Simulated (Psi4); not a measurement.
# CH7GaSi (SMILES [CH3][GaH][SiH3]): HSE06/6-31G(d) (spherical functions)

Aim: the energy change on altering one bond length of CH7GaSi at HSE06/6-31G* (spherical functions), from 2 runs. 

The calculation is run with Psi4 1.11.

1 further run of the same task is left out (set aside as unsound or not needed).

### 1 The molecule

CH7GaSi: 10 atoms, total charge 0, spin state singlet. SMILES: `[CH3][GaH][SiH3]`. The shape is that of a PBE0-D4/def2-TZVP optimisation.

Bond lengths: C1–Ga2 1.971 Å, Ga2–Si3 2.419 Å, C1–H4 1.090 Å, C1–H5 1.094 Å, C1–H6 1.093 Å, Ga2–H7 1.578 Å, Si3–H8 1.492 Å, Si3–H9 1.489 Å, Si3–H10 1.492 Å. Some angles: C1–Ga2–Si3 120.8°, C1–Ga2–H7 118.1°, Si3–Ga2–H7 121.0°, Ga2–C1–H4 113.1°, Ga2–C1–H5 109.2°, Ga2–C1–H6 110.1°, Ga2–Si3–H8 110.2°, Ga2–Si3–H9 114.2°, Ga2–Si3–H10 110.2°, H4–C1–H5 108.5°.

### 2 Energy and gradient at HSE06/6-31G(d) (spherical functions)

Contents of input.in:

```
memory 2.2 GB

molecule geom {
  0 1
  C
  Ga 1 R2
  Si 2 R3 1 A3
  H 1 R4 2 A4 3 D4
  H 1 R5 4 A5 2 D5
  H 1 R6 4 A6 5 D6
  H 2 R7 1 A7 4 D7
  H 3 R8 2 A8 7 D8
  H 3 R9 8 A9 2 D9
  H 3 R10 9 A10 8 D10

  R2 = 1.971329
  R3 = 2.418938
  A3 = 120.81586
  R4 = 1.090013
  A4 = 113.13032
  D4 = 6.07986
  R5 = 1.09446
  A5 = 108.48557
  D5 = 121.2633
  R6 = 1.093396
  A6 = 108.98032
  D6 = 115.95913
  R7 = 1.577949
  A7 = 118.14396
  D7 = -174.35894
  R8 = 1.492403
  A8 = 110.18468
  D8 = -121.43833
  R9 = 1.488928
  A9 = 107.61984
  D9 = -125.05241
  R10 = 1.492338
  A10 = 107.61854
  D10 = 114.73276
  symmetry c1
}

set basis 6-31G*
set puream true
set e_convergence 1e-09
set d_convergence 1e-08
set scf_type pk
set dft_radial_points 99
set dft_spherical_points 590

e_tot = gradient("hse06")
```

On the command line:

```
$ psi4 -n 1 input.in input.out
```

input.out:

```text
[...]
  Running in c1 symmetry.
[...]
  Nuclear repulsion =  238.583054008222064
[...]
  Multiplicity = 1
[...]
  Nalpha       = 29
  Nbeta        = 29
[...]
    Number of basis functions: 78
[...]
   @RKS iter   1: -2253.89972627166298   -1.78097e+00   3.80821e-02 DIIS/ADIIS
[...]
   @RKS iter  12: -2255.93123205588927   -2.04636e-11   8.62213e-09 DIIS
[...]
    Orbital Energies [Eh]
    ---------------------
    Doubly Occupied:
       1A   -372.892965     2A    -66.215325     3A    -46.062921
       4A    -40.773771     5A    -40.769993     6A    -40.769422
       7A    -10.195105     8A     -5.565200     9A     -5.297534
      10A     -3.835090    11A     -3.824491    12A     -3.823055
      13A     -3.630311    14A     -3.630130    15A     -3.629737
      16A     -0.839801    17A     -0.835000    18A     -0.834149
      19A     -0.830899    20A     -0.828150    21A     -0.683756
      22A     -0.530630    23A     -0.416635    24A     -0.394373
      25A     -0.392628    26A     -0.338099    27A     -0.338063
      28A     -0.280435    29A     -0.252322
[...]
  @RKS Final Energy: -2255.93123205588927
   => Energetics <=
    Nuclear Repulsion Energy =            238.5830540082220637
    One-Electron Energy =               -3615.6405624528088083
    Two-Electron Energy =                1200.2139920879233159
    DFT Exchange-Correlation Energy =     -79.0877156992258818
    Empirical Dispersion Energy =           0.0000000000000000
    VV10 Nonlocal Energy =                  0.0000000000000000
    Total Energy =                      -2255.9312320558897227
[...]
 Multipole Moments:
 ------------------------------------------------------------------------------------
     Multipole            Electronic (a.u.)      Nuclear  (a.u.)        Total (a.u.)
 ------------------------------------------------------------------------------------
 L = 1.  Multiply by 2.5417464519 to convert [e a0] to [Debye]
 Dipole X            :         -0.0312384            0.0331776            0.0019392
 Dipole Y            :          5.9909558           -5.8575841            0.1333718
 Dipole Z            :          1.3540017           -1.7153464           -0.3613448
 Magnitude           :                                                    0.3851777
[...]
  -Total Gradient:
     Atom            X                  Y                   Z
    ------   -----------------  -----------------  -----------------
       1       -0.000023431243    -0.000374559340    -0.000678618307
       2        0.000047358811     0.001439327972     0.001304054700
       3       -0.000037580577    -0.001172058857     0.000178947411
       4        0.000210142686     0.001750395530     0.000538962573
       5       -0.001697636253    -0.000704285866     0.000336007306
       6        0.001489612801    -0.001046450021     0.000321980903
       7       -0.000017970614    -0.001700158324    -0.000975105359
       8       -0.000784594977     0.000825222324     0.000123921639
       9       -0.000009659730     0.000163936601    -0.001272351748
      10        0.000823517074     0.000821938768     0.000120008759
[...]
```

Wall time 76 s (1 thread of AMD EPYC 7R43 (Zen 3), shared host); peak memory 1.3 GiB.

### 3 The distorted shape, same level

Contents of ch7gasi.xyz:

```xyz
10
CH7GaSi
C     -1.024034     1.141391    -0.803242
Ga     0.660766     0.406591    -0.090742
Si     0.885966    -1.958009     0.366658
H     -1.825034     0.403891    -0.854442
H     -0.847734     1.532691    -1.810042
H     -1.454200     2.236500    -0.005700
H      1.858866     1.401891     0.161958
H      0.630266    -2.748909    -0.872842
H      2.224266    -2.353609     0.885658
H     -0.132434    -2.387809     1.369258
```

Contents of run.py:

```python
import psi4

psi4.set_memory('2200 MB')
psi4.set_num_threads(1)
psi4.core.set_output_file('ch7gasi.out', False)

with open('ch7gasi.xyz') as f:
    atoms = ''.join(f.readlines()[2:])
molecule = psi4.geometry('0 1\n' + atoms + 'symmetry c1')

psi4.set_options({
    'basis': '6-31G*',
    'puream': True,
    'e_convergence': 1e-09,
    'd_convergence': 1e-08,
    'scf_type': 'pk',
    'dft_radial_points': 99,
    'dft_spherical_points': 590,
})

e, wfn = psi4.gradient("HSE06", return_wfn=True)
print('gradient / Eh bohr^-1')
print(e.np.round(6))
print(f'energy = {wfn.energy():.10f} Eh')
for k, v in sorted(psi4.core.scalar_variables().items()):
    print(f'{k:45s} {v:18.10f}')
```

On the command line:

```
$ python run.py
```

ch7gasi.out:

```text
[...]
  Running in c1 symmetry.
[...]
  Nuclear repulsion =  237.186872883166757
[...]
  Multiplicity = 1
[...]
  Nalpha       = 29
  Nbeta        = 29
[...]
    Number of basis functions: 78
[...]
   @RKS iter   1: -2253.82599422070734   -1.81630e+00   3.81508e-02 ADIIS/DIIS
[...]
   @RKS iter  12: -2255.89430276573194    4.50200e-11   9.41854e-09 DIIS
[...]
    Orbital Energies [Eh]
    ---------------------
    Doubly Occupied:
       1A   -372.894406     2A    -66.216982     3A    -46.064313
       4A    -40.775158     5A    -40.771383     6A    -40.770839
       7A    -10.225915     8A     -5.566629     9A     -5.299170
      10A     -3.836461    11A     -3.825892    12A     -3.824584
      13A     -3.631932    14A     -3.631758    15A     -3.631399
      16A     -0.841147    17A     -0.836327    18A     -0.835607
      19A     -0.832222    20A     -0.829642    21A     -0.667431
      22A     -0.531813    23A     -0.417995    24A     -0.398015
      25A     -0.351786    26A     -0.339525    27A     -0.339006
      28A     -0.282303    29A     -0.252944
[...]
  @RKS Final Energy: -2255.89430276573194
   => Energetics <=
    Nuclear Repulsion Energy =            237.1868728831667568
    One-Electron Energy =               -3612.7979066683947167
    Two-Electron Energy =                1198.7340328846883040
    DFT Exchange-Correlation Energy =     -79.0173018651921950
    Empirical Dispersion Energy =           0.0000000000000000
    VV10 Nonlocal Energy =                  0.0000000000000000
    Total Energy =                      -2255.8943027657314815
[...]
 Multipole Moments:
 ------------------------------------------------------------------------------------
     Multipole            Electronic (a.u.)      Nuclear  (a.u.)        Total (a.u.)
 ------------------------------------------------------------------------------------
 L = 1.  Multiply by 2.5417464519 to convert [e a0] to [Debye]
 Dipole X            :          3.6858147           -3.8993100           -0.2134953
 Dipole Y            :          4.6563732           -4.4936721            0.1627011
 Dipole Z            :          0.2697549           -0.4515924           -0.1818375
 Magnitude           :                                                    0.3242171
[...]
  -Total Gradient:
     Atom            X                  Y                   Z
    ------   -----------------  -----------------  -----------------
       1        0.019541433730    -0.058084865079    -0.044198861963
       2        0.002312020279    -0.002148509119    -0.001938497314
       3        0.000243915921    -0.000761180956     0.000144314258
       4        0.004106253349    -0.002835718657    -0.003393905856
       5        0.001697030935    -0.005786220401    -0.001062531997
       6       -0.026279076356     0.068846417437     0.050669815058
       7       -0.001390359452    -0.000946191604     0.000064883491
       8        0.000141211233     0.000812763949     0.000758202676
       9       -0.001035011919     0.000342754975    -0.000367089370
      10        0.000659500848     0.000564897023    -0.000674794878
[...]
```

On the terminal:

```text
gradient / Eh bohr^-1
[[ 1.9541e-02 -5.8085e-02 -4.4199e-02]
 [ 2.3120e-03 -2.1490e-03 -1.9380e-03]
 [ 2.4400e-04 -7.6100e-04  1.4400e-04]
 [ 4.1060e-03 -2.8360e-03 -3.3940e-03]
 [ 1.6970e-03 -5.7860e-03 -1.0630e-03]
 [-2.6279e-02  6.8846e-02  5.0670e-02]
 [-1.3900e-03 -9.4600e-04  6.5000e-05]
 [ 1.4100e-04  8.1300e-04  7.5800e-04]
 [-1.0350e-03  3.4300e-04 -3.6700e-04]
 [ 6.6000e-04  5.6500e-04 -6.7500e-04]]
energy = -2255.8943027657 Eh
CURRENT ENERGY                                  -2255.8943027657
CURRENT REFERENCE ENERGY                        -2255.8943027657
DD SOLVATION ENERGY                                 0.0000000000
DFT FUNCTIONAL TOTAL ENERGY                     -2255.8943027657
DFT TOTAL ENERGY                                -2255.8943027657
DFT VV10 ENERGY                                     0.0000000000
DFT XC ENERGY                                     -79.0173018652
GRID ELECTRONS ALPHA                               28.9999997636
GRID ELECTRONS BETA                                28.9999997636
GRID ELECTRONS TOTAL                               57.9999995271
NUCLEAR REPULSION ENERGY                          237.1868728832
ONE-ELECTRON ENERGY                             -3612.7979066684
PCM POLARIZATION ENERGY                             0.0000000000
PE ENERGY                                           0.0000000000
SCF ITERATION ENERGY                            -2255.8943027657
SCF ITERATIONS                                     12.0000000000
SCF TOTAL ENERGY                                -2255.8943027657
TWO-ELECTRON ENERGY                              1198.7340328847
XC GRID RADIAL POINTS                              99.0000000000
XC GRID SPHERICAL POINTS                          590.0000000000
XC GRID TOTAL POINTS                           556816.0000000000
```

Run time: 66 s. Hardware: 1 thread of AMD EPYC 7R43 (Zen 3), shared host; peak memory 1.3 GiB.

### 4 What came out

Level: HSE06/6-31G* (spherical functions).

```
                                                         quantity           value
                                        first shape: total energy  -2255.93123 Eh
                                       first shape: dipole moment          0.98 D
                                         first shape: HOMO energy        -6.87 eV
                                         first shape: LUMO energy        -2.06 eV
                                       first shape: HOMO–LUMO gap         4.80 eV
                            first shape: largest force on an atom      0.101 eV/Å
                                    distorted shape: total energy  -2255.89430 Eh
                                   distorted shape: dipole moment          0.82 D
                                     distorted shape: HOMO energy        -6.88 eV
                                     distorted shape: LUMO energy        -2.10 eV
                                   distorted shape: HOMO–LUMO gap         4.78 eV
                        distorted shape: largest force on an atom      4.599 eV/Å
energy change with the C1–H6 bond stretched from 1.093 to 1.421 Å        1.005 eV
```

What this shows: With the C1–H6 bond stretched from 1.093 to 1.421 Å the energy rises by 1.00 eV (97 kJ/mol). The first shape isn't relaxed at this level, so the change isn't measured from a minimum.
